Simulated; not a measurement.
# Mo: one candidate structure

Aim: relax Mo from this start, trigonal selenium type (P3_121, No. 152), and see where it ends.

Program: an electronic-structure code. Level of theory: DFT PBEsol, scalar-relativistic, plane waves, PAW. These are calculated values, not measurements.

## 1. The structure to begin with

Symmetry: P3_121, No. 152, trigonal system. The conventional cell has a = 3.672 Å, b = 3.672 Å, c = 4.166 Å, α = 90.00°, β = 90.00°, γ = 120.00°. Mo (site symmetry 2) has 2 Mo at 2.00 Å as nearest neighbours.

Structure file:

```xyz
3
Lattice="3.6716 0.0000 0.0000 -1.8358 3.1797 0.0000 0.0000 0.0000 4.1655" Properties=species:S:1:pos:R:3 pbc="T T T"
Mo    0.8276    0.0000    1.3885
Mo   -0.4138    0.7167    2.7770
Mo    1.4220    2.4630    0.0000
```

This is candidate A: trigonal selenium type (P3_121, No. 152).

## 2. Probe: one point at the start (candidate A)

Contents of input.yaml:

```yaml
crystal:
  lattice:
    - [3.6715931285, 0.0, 0.0]
    - [-1.8357965643, 3.1796929216, 0.0]
    - [0.0, 0.0, 4.1655453103]
  atoms:
    - { symbol: Mo, position: [0.2254, 0.0, 0.3333333333] }
    - { symbol: Mo, position: [0.0, 0.2254, 0.6666666667] }
    - { symbol: Mo, position: [0.7746, 0.7746, 0.0] }
basis:
  ecutwfc: 420
kpoints:
  mp_grid: { grid: [6, 6, 4] }
hamiltonian:
  xc: pbesol
scf:
  occupations: { method: gaussian, width: 0.1 }
  lower_state_search: "off"
output:
  forces: true
  stress: true
  eigenvalues: true
```

The program printed (excerpt; [...] marks lines left out):

```text
Warning: RAYON_NUM_THREADS=1 ignored (pool sized by the plan → 1); use --threads N
[...]
Pseudopotentials: kind: paw
Pseudopotential: Mo, paw, valence charge 14, recommended cutoff 420 eV (normal), Mo.paw
Functional definition: PBEsol
[...]
Crystal: 3 atoms, lattice volume = 48.631 Å³
Basis set: ecut = 420 eV, 949 PW (Γ), exchange–correlation on 50×50×60 points (8 copies of the dense FFT grid, shifted against one another)
Bands: 26, of which v1, the nominal top of the filled ones, is band 21 counted from 1 (20 counted from 0)
Symmetry: 6 space group operations
Space group: P3121 (ITA 152), of the structure as read, at distance tolerance 3.7e-5 Å
k-points: 24 of 144 (time reversal used)
[...]
SCF iter   6: F=-14683.564068 eV  HF=-14683.564068 eV  |F-HF|=3.41e-9  |Δ(HF+E_count)|=   4.22e-8  Δρ=1.08e-5  dr2=3.13e-8  ethr=2.38e-10  ⟨swp⟩=7.5  Hψ=2714  notcnv=0
[...]
SCF converged after 6 iterations
Free energy (F): -14683.564068 eV
[...]
E sigma→0 (E₀):  -14683.554684 eV
Entropy (-TS):   -0.018768 eV (-6.256 meV/atom)
Fermi energy:    20.067907 eV
[...]
--- Forces (eV/Å), atoms counted from 1 ---
  atom   1  Mo    10.98819498     0.00000000     0.00000000
  atom   2  Mo    -5.49409749     9.51605600    -0.00000000
  atom   3  Mo    -5.49409749    -9.51605600     0.00000000
[...]
--- Stress (GPa, compression-positive) ---
       47.893668       0.000000      -0.000000
        0.000000      47.893668       0.000000
       -0.000000       0.000000      87.505241
  P = ⅓ Tr σ = 61.0975 GPa (610.975 kbar)
--- Band table (eV; the first three rows and the last of 24) ---
[... band rows left out ...]
[...]
```

Wall time 4.7 s (1 thread of an Arm CPU, shared host); peak memory 0.36 GiB.

From the probe: pressure 61.1 GPa, largest force 10.99 eV/Å, gap on this mesh none (metal). Stress or forces are large, so a loose relaxation on a coarse mesh comes first.

## 3. Coarse relaxation (candidate A)

Changes to input.yaml since step 2:

```diff
@@ -22 +22,6 @@
   eigenvalues: true
+relax:
+  adjacent_minimum: "off"
+  f_tol: 0.04
+  max_steps: 70
+  cell: { stress_tol: 0.4 }
```

The program printed:

```text
Warning: RAYON_NUM_THREADS=1 ignored (pool sized by the plan → 1); use --threads N
Engine: dft, aarch64-unknown-linux-gnu
[... 3 set-up lines as earlier in the session ...]
  exchange = pbesol_x
  correlation = pbesol_c
Crystal: 3 atoms, lattice volume = 48.631 Å³
Basis set: ecut = 420 eV, 949 PW (Γ), exchange–correlation on 50×50×60 points (8 copies of the dense FFT grid, shifted against one another)
Bands: 26, of which v1, the nominal top of the filled ones, is band 21 counted from 1 (20 counted from 0)
[... 2 set-up lines as earlier in the session ...]
k-points: 24 of 144 (time reversal used)
Non-local potential: Mo, projectors of the file, l = 0: 3, l = 1: 2, l = 2: 2, l = 3: 1
PAW form: soft (Blöchl's): semilocal exchange-correlation on the pseudo side does not see the compensation charge
PAW frozen core: Mo, regenerated for the run's functional, and the local potential with it (the file was generated under x = pbe(κ = 0.804, μ = 0.2195149727645171), c = pbe(β = 0.06672455060314922))
PAW one-centre angular grid: Mo, 590 points (default); XC on 64 Gauss nodes
Initial density: superposition of atomic densities (neutral atoms: chi_scale 0, normalization atom), corrected by the library's trained network
Initial wavefunctions: pseudopotential atomic-orbital guess
Functional: x = pbesol(κ = 0.804, μ = 0.12345679012345678), c = pbesol(β = 0.046)
SCF iter   1: F=—  HF=-14683.604841 eV  |F-HF|=—  |Δ(HF+E_count)|=         —  Δρ=2.52e-2  dr2=2.00e-1  ethr=1.77e-3  ⟨swp⟩=5.2  Hψ=2504  notcnv=0
preconditioner: auto → Kerker (q_TF=auto, 2.662 Å⁻¹)  [metal: Δε(μ)=0.031 eV  Ē_g=5.223 eV  σ=0.100 eV  W_gap=0.17  n_scr=20 (ndim 8)  ℏωp=22.6 eV  f_vac=0.000  D(μ)=3.89/eV (n_scr^D=52)]
SCF iter   2: F=—  HF=-14683.576720 eV  |F-HF|=—  |Δ(HF+E_count)|=   2.81e-2  Δρ=1.34e-2  dr2=5.99e-2  ethr=4.76e-4  ⟨swp⟩=1.0  Hψ=817  notcnv=0  defer=1
SCF iter   3: F=—  HF=-14683.564042 eV  |F-HF|=—  |Δ(HF+E_count)|=   1.27e-2  Δρ=1.47e-3  dr2=7.75e-4  ethr=1.43e-4  ⟨swp⟩=2.0  Hψ=826  notcnv=0  defer=1
SCF iter   4: F=—  HF=-14683.564072 eV  |F-HF|=—  |Δ(HF+E_count)|=   3.02e-5  Δρ=2.67e-4  dr2=2.57e-5  ethr=1.85e-6  ⟨swp⟩=2.7  Hψ=1139  notcnv=0  defer=1
SCF iter   5: F=—  HF=-14683.564068 eV  |F-HF|=—  |Δ(HF+E_count)|=   4.49e-6  Δρ=4.34e-5  dr2=5.31e-7  ethr=6.12e-8  ⟨swp⟩=2.1  Hψ=839  notcnv=0  defer=1
SCF iter   6: F=-14683.564068 eV  HF=-14683.564068 eV  |F-HF|=3.42e-9  |Δ(HF+E_count)|=   4.21e-8  Δρ=1.08e-5  dr2=3.13e-8  ethr=2.38e-10  ⟨swp⟩=7.5  Hψ=2715  notcnv=0
SCF 1 converged in 6 iterations: F = -14683.564068 eV  dr2 = 3.13e-8
relax step   1: F+E_penalty+E_count = -14683.56406783 eV  Δ(F+E_penalty+E_count) = +0.000e0 eV  max|allowed force component| = 1.099e1 eV/Å  Δτ_max = 0.0000 Å  P = +61.098 GPa  Ω = 48.631 Å³  (6 SCF iters, dr2 threshold 1.00e-7 eV, accepted)
Crystal: 3 atoms, lattice volume = 53.631 Å³
Basis set: ecut = 420 eV, 1035 PW (Γ), exchange–correlation on 50×50×60 points (8 copies of the dense FFT grid, shifted against one another)
Initial density: handed on by an earlier stage of this run
Initial wavefunctions: those handed on with the density
iter 1 solved again at ethr=1.70e-3 eV; its pass at ethr=3.10e-3 eV (dr2=7.12e-1 eV) is discarded
SCF iter   1: F=—  HF=-14688.196150 eV  |F-HF|=—  |Δ(HF+E_count)|=         —  Δρ=3.73e-2  dr2=7.11e-1  ethr=1.70e-3  ⟨swp⟩=1.0  Hψ=3807  notcnv=0
preconditioner: auto → Kerker (q_TF=auto, 2.619 Å⁻¹)  [metal: Δε(μ)=0.108 eV  Ē_g=4.116 eV  σ=0.100 eV  W_gap=0.45  n_scr=20 (ndim 8)  ℏωp=21.5 eV  f_vac=0.000  D(μ)=2.45/eV (n_scr^D=20)]
SCF iter   2: F=—  HF=-14688.074580 eV  |F-HF|=—  |Δ(HF+E_count)|=   1.22e-1  Δρ=2.04e-2  dr2=2.17e-1  ethr=1.69e-3  ⟨swp⟩=2.5  Hψ=842  notcnv=0
SCF iter   3: F=—  HF=-14688.017203 eV  |F-HF|=—  |Δ(HF+E_count)|=   5.74e-2  Δρ=2.62e-3  dr2=3.28e-3  ethr=5.16e-4  ⟨swp⟩=2.0  Hψ=949  notcnv=0
SCF iter   4: F=—  HF=-14688.016711 eV  |F-HF|=—  |Δ(HF+E_count)|=   4.91e-4  Δρ=4.83e-4  dr2=1.21e-4  ethr=7.82e-6  ⟨swp⟩=2.5  Hψ=1107  notcnv=0
SCF iter   5: F=—  HF=-14688.016722 eV  |F-HF|=—  |Δ(HF+E_count)|=   1.10e-5  Δρ=9.25e-5  dr2=3.77e-6  ethr=2.89e-7  ⟨swp⟩=2.0  Hψ=848  notcnv=0
SCF iter   6: F=-14688.016722 eV  HF=-14688.016722 eV  |F-HF|=1.15e-8  |Δ(HF+E_count)|=   1.43e-7  Δρ=1.57e-5  dr2=7.80e-8  ethr=7.14e-10  ⟨swp⟩=5.6  Hψ=2493  notcnv=0
SCF 2 converged in 6 iterations: F = -14688.016722 eV  dr2 = 7.80e-8
relax step   2: F+E_penalty+E_count = -14688.01672207 eV  Δ(F+E_penalty+E_count) = -4.453e0 eV  max|allowed force component| = 3.013e0 eV/Å  Δτ_max = 0.1860 Å  P = +0.137 GPa  Ω = 53.631 Å³  energy of the carried Pulay correction = -1.184e-3 eV  (6 SCF iters, dr2 threshold 3.00e-7 eV, accepted)
Crystal: 3 atoms, lattice volume = 51.759 Å³
Basis set: ecut = 420 eV, 1009 PW (Γ), exchange–correlation on 50×50×60 points (8 copies of the dense FFT grid, shifted against one another)
iter 1 solved again at ethr=3.97e-4 eV; its pass at ethr=3.10e-3 eV (dr2=1.67e-1 eV) is discarded
SCF iter   1: F=—  HF=-14688.921765 eV  |F-HF|=—  |Δ(HF+E_count)|=         —  Δρ=2.48e-2  dr2=1.67e-1  ethr=3.97e-4  ⟨swp⟩=1.0  Hψ=3800  notcnv=0
preconditioner: auto → Kerker (q_TF=auto, 2.635 Å⁻¹)  [metal: Δε(μ)=0.059 eV  Ē_g=4.127 eV  σ=0.100 eV  W_gap=0.32  n_scr=20 (ndim 8)  ℏωp=21.9 eV  f_vac=0.000  D(μ)=4.26/eV (n_scr^D=58)]
SCF iter   2: F=—  HF=-14688.893585 eV  |F-HF|=—  |Δ(HF+E_count)|=   2.82e-2  Δρ=1.38e-2  dr2=5.18e-2  ethr=3.97e-4  ⟨swp⟩=1.0  Hψ=624  notcnv=0
SCF iter   3: F=—  HF=-14688.883314 eV  |F-HF|=—  |Δ(HF+E_count)|=   1.03e-2  Δρ=1.40e-3  dr2=5.36e-4  ethr=1.23e-4  ⟨swp⟩=2.2  Hψ=872  notcnv=0
SCF iter   4: F=—  HF=-14688.883373 eV  |F-HF|=—  |Δ(HF+E_count)|=   5.96e-5  Δρ=1.96e-4  dr2=1.33e-5  ethr=1.28e-6  ⟨swp⟩=2.5  Hψ=1069  notcnv=0
SCF iter   5: F=—  HF=-14688.883366 eV  |F-HF|=—  |Δ(HF+E_count)|=   7.08e-6  Δρ=3.49e-5  dr2=6.27e-7  ethr=3.17e-8  ⟨swp⟩=2.1  Hψ=844  notcnv=0
SCF iter   6: F=-14688.883366 eV  HF=-14688.883366 eV  |F-HF|=8.55e-10  |Δ(HF+E_count)|=   1.02e-7  Δρ=7.17e-6  dr2=1.74e-8  ethr=7.14e-10  ⟨swp⟩=5.2  Hψ=2472  notcnv=0
SCF 3 converged in 6 iterations: F = -14688.883366 eV  dr2 = 1.74e-8
relax step   3: F+E_penalty+E_count = -14688.88336591 eV  Δ(F+E_penalty+E_count) = -8.666e-1 eV  max|allowed force component| = 9.899e-1 eV/Å  Δτ_max = 0.1136 Å  P = -2.250 GPa  Ω = 51.759 Å³  energy of the carried Pulay correction = -7.545e-4 eV  (6 SCF iters, dr2 threshold 3.00e-7 eV, accepted)
[... from here on, the SCF cycles and remarks between the steps are left out ...]
relax step   4: F+E_penalty+E_count = -14689.37563138 eV  Δ(F+E_penalty+E_count) = -4.923e-1 eV  max|allowed force component| = 3.347e-1 eV/Å  Δτ_max = 0.0599 Å  P = -1.969 GPa  Ω = 50.627 Å³  energy of the carried Pulay correction = -4.868e-4 eV  (6 SCF iters, dr2 threshold 3.00e-7 eV, accepted)
relax step   5: F+E_penalty+E_count = -14689.87584329 eV  Δ(F+E_penalty+E_count) = -5.002e-1 eV  max|allowed force component| = 6.727e-2 eV/Å  Δτ_max = 0.0410 Å  P = -0.798 GPa  Ω = 49.524 Å³  energy of the carried Pulay correction = -2.203e-4 eV  (6 SCF iters, dr2 threshold 3.00e-7 eV, accepted)
relax step   6: F+E_penalty+E_count = -14690.39406658 eV  Δ(F+E_penalty+E_count) = -5.182e-1 eV  max|allowed force component| = 7.648e-1 eV/Å  Δτ_max = 0.0288 Å  P = +1.690 GPa  Ω = 48.379 Å³  energy of the carried Pulay correction = +6.277e-5 eV  (6 SCF iters, dr2 threshold 3.00e-7 eV, accepted)
relax step   7: F+E_penalty+E_count = -14690.99290781 eV  Δ(F+E_penalty+E_count) = -5.988e-1 eV  max|allowed force component| = 5.372e-1 eV/Å  Δτ_max = 0.0093 Å  P = +2.212 GPa  Ω = 47.424 Å³  energy of the carried Pulay correction = +3.041e-4 eV  (6 SCF iters, dr2 threshold 3.00e-7 eV, accepted)
relax step   8: F+E_penalty+E_count = -14691.62083303 eV  Δ(F+E_penalty+E_count) = -6.279e-1 eV  max|allowed force component| = 2.019e-1 eV/Å  Δτ_max = 0.0146 Å  P = +3.812 GPa  Ω = 46.338 Å³  energy of the carried Pulay correction = +5.845e-4 eV  (6 SCF iters, dr2 threshold 3.00e-7 eV, accepted)
relax step   9: F+E_penalty+E_count = -14692.08445816 eV  Δ(F+E_penalty+E_count) = -4.636e-1 eV  max|allowed force component| = 3.199e-1 eV/Å  Δτ_max = 0.0030 Å  P = +6.490 GPa  Ω = 45.156 Å³  energy of the carried Pulay correction = +8.971e-4 eV  (6 SCF iters, dr2 threshold 3.00e-7 eV, accepted)
relax step  10: F+E_penalty+E_count = -14692.31456323 eV  Δ(F+E_penalty+E_count) = -2.301e-1 eV  max|allowed force component| = 9.094e-2 eV/Å  Δτ_max = 0.0156 Å  P = +5.589 GPa  Ω = 44.870 Å³  energy of the carried Pulay correction = +9.739e-4 eV  (6 SCF iters, dr2 threshold 3.00e-7 eV, accepted)
relax step  11: F+E_penalty+E_count = -14691.10808795 eV  Δ(F+E_penalty+E_count) = +1.206e0 eV  max|allowed force component| = 3.454e0 eV/Å  Δτ_max = 0.1665 Å  P = -2.450 GPa  Ω = 48.961 Å³  energy of the carried Pulay correction = -8.181e-5 eV  (7 SCF iters, dr2 threshold 3.00e-7 eV, rejected (line search))
relax step  12: F+E_penalty+E_count = -14692.31584410 eV  Δ(F+E_penalty+E_count) = -1.281e-3 eV  max|allowed force component| = 9.294e-3 eV/Å  Δτ_max = 0.0039 Å  P = -5.174 GPa  Ω = 46.496 Å³  energy of the carried Pulay correction = +5.433e-4 eV  (8 SCF iters, accepted)
relax step  13: F+E_penalty+E_count = -14692.32945121 eV  Δ(F+E_penalty+E_count) = -1.361e-2 eV  max|allowed force component| = 3.866e-4 eV/Å  Δτ_max = 0.0004 Å  P = +0.163 GPa  Ω = 45.658 Å³  energy of the carried Pulay correction = +7.632e-4 eV  (6 SCF iters, dr2 threshold 3.00e-7 eV, accepted)
relax step  14: F+E_penalty+E_count = -14692.37604945 eV  Δ(F+E_penalty+E_count) = -4.660e-2 eV  max|allowed force component| = 3.810e-4 eV/Å  Δτ_max = 0.0000 Å  P = +1.899 GPa  Ω = 45.658 Å³  stress off target by 2.78e0 GPa  SCF on the basis re-selected at this cell (its energy is not comparable with the rows above)  (6 SCF iters)
relax step  15: F+E_penalty+E_count = -14692.37986014 eV  Δ(F+E_penalty+E_count) = -3.811e-3 eV  max|allowed force component| = 5.863e-4 eV/Å  Δτ_max = 0.0000 Å  P = +0.204 GPa  Ω = 45.921 Å³  energy of the carried Pulay correction = -4.806e-5 eV  (6 SCF iters, dr2 threshold 3.00e-7 eV, accepted)
iter 1 solved again at ethr=1.23e-8 eV; its pass at ethr=3.10e-3 eV (dr2=5.18e-6 eV) is discarded
SCF iter   1: F=—  HF=-14692.379902 eV  |F-HF|=—  |Δ(HF+E_count)|=         —  Δρ=1.34e-5  dr2=1.16e-8  ethr=1.23e-8  ⟨swp⟩=3.4  Hψ=4321  notcnv=0
preconditioner: auto → none  [metal: Δε(μ)=0.109 eV  Ē_g=4.571 eV  σ=0.100 eV  W_gap=0.44  n_scr=8 (ndim 8)  ℏωp=23.2 eV  f_vac=0.000  D(μ)=1.26/eV (n_scr^D=6)]
SCF iter   2: F=—  HF=-14692.379902 eV  |F-HF|=—  |Δ(HF+E_count)|=   4.89e-8  Δρ=6.27e-6  dr2=2.13e-9  ethr=2.77e-11  ⟨swp⟩=2.7  Hψ=1147  notcnv=0
iter 3 did not close the SCF: its close was put off for the readings that it lacked (scf_convergence_deferred on its scf_iter line)
SCF iter   3: F=-14692.379902 eV  HF=-14692.379902 eV  |F-HF|=8.37e-11  |Δ(HF+E_count)|=   1.44e-9  Δρ=9.96e-7  dr2=1.97e-10  ethr=5.06e-12  ⟨swp⟩=2.2  Hψ=889  notcnv=0
iter 4 did not close the SCF: its close was put off for the readings that it lacked (scf_convergence_deferred on its scf_iter line)
SCF iter   4: F=-14692.379902 eV  HF=-14692.379902 eV  |F-HF|=5.46e-12  |Δ(HF+E_count)|=  1.82e-12  Δρ=2.61e-7  dr2=1.62e-11  ethr=1.00e-12  ⟨swp⟩=2.0  Hψ=839  notcnv=0
iter 5 did not close the SCF: its close was put off for the readings that it lacked (scf_convergence_deferred on its scf_iter line)
SCF iter   5: F=-14692.379902 eV  HF=-14692.379902 eV  |F-HF|=5.46e-12  |Δ(HF+E_count)|=  1.82e-12  Δρ=9.05e-8  dr2=1.33e-12  ethr=1.00e-12  ⟨swp⟩=1.0  Hψ=624  notcnv=0
iter 6 did not close the SCF: its close was put off for the readings that it lacked (scf_convergence_deferred on its scf_iter line)
SCF iter   6: F=-14692.379902 eV  HF=-14692.379902 eV  |F-HF|=1.82e-12  |Δ(HF+E_count)|=  3.64e-12  Δρ=2.23e-8  dr2=5.82e-14  ethr=1.00e-12  ⟨swp⟩=1.0  Hψ=624  notcnv=0
SCF iter   7: F=-14692.379902 eV  HF=-14692.379902 eV  |F-HF|=0.00e0  |Δ(HF+E_count)|=    0.00e0  Δρ=3.44e-9  dr2=4.74e-15  ethr=1.00e-12  ⟨swp⟩=1.0  Hψ=1344  notcnv=0
SCF 16 converged in 7 iterations: F = -14692.379902 eV  dr2 = 4.74e-15
relax step  16: F+E_penalty+E_count = -14692.37990237 eV  Δ(F+E_penalty+E_count) = -4.223e-5 eV  max|allowed force component| = 5.839e-4 eV/Å  Δτ_max = 0.0000 Å  P = +0.204 GPa  Ω = 45.921 Å³  stress off target by 2.71e-1 GPa  SCF on the basis re-selected at this cell (its energy is not comparable with the rows above)  (7 SCF iters)
basis re-selected at this cell: Δ(F+E_penalty+E_count) = -4.223e-5 eV, ΔP = -0.001 GPa vs the last step (what re-selecting the basis moved, of the pressure what is left beyond the Pulay correction that the steps carried, after the strain that the cell walked since its last selection, with what the two solves' SCF thresholds leave and, on support functions, any second-order correction that the steps lacked; it is no measure of the basis error at this ecutwfc). This SCF's stress stands 2.71e-1 GPa from its target on what of the cell is left free (relax.cell.stress_tol is 4.00e-1 GPa) and its largest allowed force component is 5.84e-4 eV/Å (relax.f_tol is 4.00e-2 eV/Å): within both
SCF converged after 7 iterations
Free energy (F): -14692.379902 eV
Harris-Foulkes:  -14692.379902 eV  (|F-HF|=0.00e0)
Internal energy: -14692.373625 eV  (E = F + TS)
E sigma→0 (E₀):  -14692.376764 eV
Entropy (-TS):   -0.006277 eV (-2.092 meV/atom)
Fermi energy:    21.561418 eV
--- Per-component energies (eV) ---
  E_band       = -147.538580
  E_kinetic    = 1325.359390
  E_local      = -2311.853991  (includes V_loc(G=0)·N_el)
  E_nonlocal   = 434.003127
  E_hartree    = 763.734299
  E_xc         = -548.242318
  E_vxc        = -686.784869  (∫ρ·V_xc dr)
  E_paw        = -9431.636806  (= ΣΔE_a)
  E_vpaw       = -435.730954  (= ΣTr[D̂ρ^β])
  E_aug_tail   = 0.000121  (compensation charges beyond the density's cutoff)
  E_ewald      = -4924.365344
  E_core_change = 0.627898  (= ΣΔE_core)
  E_smearing   = -0.006277  (= −TS)
  E_closure    = 0.000000  (closes the sum)
  Σ components = -14692.379902   (vs F -14692.379902, Δ=0.00e0)
--- Forces (eV/Å), atoms counted from 1 ---
  atom   1  Mo     0.00058394     0.00000000    -0.00000000
  atom   2  Mo    -0.00029197     0.00050570     0.00000000
  atom   3  Mo    -0.00029197    -0.00050570    -0.00000000
  max |Σ_I F_I| component: 1.08e-19 eV/Å
--- Stress (GPa, compression-positive) ---
        0.270948       0.000000      -0.000000
        0.000000       0.270948       0.000000
       -0.000000       0.000000       0.069041
  P = ⅓ Tr σ = 0.2036 GPa (2.036 kbar)
--- Band table (eV; the first three rows and the last of 24) ---
  k-point 0: bands = ["-39.6943", "-39.3458", "-39.3458", "-13.9854", "-13.9854", "-13.9854", "-13.9853", "-13.1870", "-13.1870", "-12.9706", "-12.8978", "-12.8978", "14.1513", "17.6467", "17.6467", "19.1255", "19.1255", "19.1255", "19.1256", "19.9056", "19.9056", "20.4420", "23.2041", "23.2041", "23.5710", "23.5711"]
  k-point 1: bands = ["-39.6036", "-39.3794", "-39.2576", "-14.0373", "-14.0373", "-13.6989", "-13.6989", "-13.6737", "-13.5029", "-13.4738", "-12.9904", "-12.9904", "15.7442", "17.0564", "17.0564", "18.7022", "18.8842", "18.8842", "19.1551", "19.1551", "20.6623", "22.3708", "23.1134", "23.1134", "23.9978", "23.9978"]
  k-point 2: bands = ["-39.4480", "-39.4480", "-39.1981", "-14.0151", "-14.0151", "-14.0095", "-14.0095", "-13.8622", "-13.2871", "-13.2870", "-13.2870", "-13.2870", "15.8658", "15.8658", "18.3201", "18.3201", "18.3201", "18.3202", "18.5125", "18.5125", "23.7287", "23.7288", "23.7288", "23.7289", "25.2460", "25.8201"]
  k-point 23: bands = ["-39.3652", "-39.3652", "-39.3652", "-14.2937", "-14.2937", "-14.2937", "-13.5107", "-13.5107", "-13.5107", "-13.2048", "-13.2048", "-13.2048", "16.8572", "16.8572", "16.8572", "19.1853", "19.1855", "19.1855", "19.6215", "19.6215", "19.6215", "21.8439", "21.8439", "21.8441", "26.0670", "26.0671"]
--- Relaxed structure (14 steps of the walk, 13 accepted, 2 SCFs on fresh bases) ---
  F+E_penalty+E_count = -14692.37990237 eV   max|allowed force component| = 5.839e-4 eV/Å   (the final SCF, on the basis selected at the relaxed cell)
  cell:  # Å, volume = 45.9206 Å³
    - [4.3791271210099, 3.443039857283458e-11, 6.199278518463201e-33]
    - [-2.1895635605347676, 3.79243533317877, 6.036993052500351e-33]
    - [7.033288999045589e-33, 1.1969412398115345e-32, 2.7650423836683915]
  atoms:
    - { symbol: Mo, position: [0.3333266622952112, 1.2771303448288678e-17, 0.3333333333333333] }
    - { symbol: Mo, position: [-5.551115123125783e-17, 0.3333266622952112, 0.6666666666666666] }
    - { symbol: Mo, position: [0.6666733377047888, 0.6666733377047888, 1.720960571408381e-34] }
```

It took 96 s on 1 thread of an Arm CPU, shared host; peak memory 0.38 GiB.

Relaxation path:

| step | energy from step 1 (eV/cell) | largest force component (eV/Å) | pressure (GPa) | volume (Å³) |
| --- | --- | --- | --- | --- |
| 1 | 0.0000 | 10.9882 | 61.10 | 48.63 |
| 2 | -4.4527 | 3.0129 | 0.14 | 53.63 |
| 3 | -5.3193 | 0.9899 | -2.25 | 51.76 |
| 4 | -5.8116 | 0.3347 | -1.97 | 50.63 |
| 5 | -6.3118 | 0.0673 | -0.80 | 49.52 |
| 6 | -6.8300 | 0.7648 | 1.69 | 48.38 |
| 7 | -7.4288 | 0.5372 | 2.21 | 47.42 |
| 8 | -8.0568 | 0.2019 | 3.81 | 46.34 |
| 9 | -8.5204 | 0.3199 | 6.49 | 45.16 |
| 10 | -8.7505 | 0.0909 | 5.59 | 44.87 |
| 11 | -7.5440 | 3.4542 | -2.45 | 48.96 |
| 12 | -8.7518 | 0.0093 | -5.17 | 46.50 |
| 13 | -8.7654 | 0.0004 | 0.16 | 45.66 |
| 14 | -8.8120 | 0.0004 | 1.90 | 45.66 |
| 15 | -8.8158 | 0.0006 | 0.20 | 45.92 |
| 16 | -8.8158 | 0.0006 | 0.20 | 45.92 |

Step 1 is the start. Steps 14, 16 each repeat the geometry before them on a plane-wave basis chosen anew, so the energy can jump there without any move. The walk judges its steps with a correction for the finite basis (Pulay term) that this column leaves out, so accepted steps can climb here and lower ones be refused.

|  | before | after | change |
| --- | --- | --- | --- |
| a (Å) | 3.672 | 4.379 | +19.3 % |
| b (Å) | 3.672 | 4.379 | +19.3 % |
| c (Å) | 4.166 | 2.765 | -33.6 % |
| volume (Å³/atom) | 16.21 | 15.31 | -5.6 % |
| shortest distance (Å) | 1.996 | 2.691 | +34.8 % |
| space group (0.01 Å) | P3_121 | R-3m | changed |

[end of part 1 of 3]
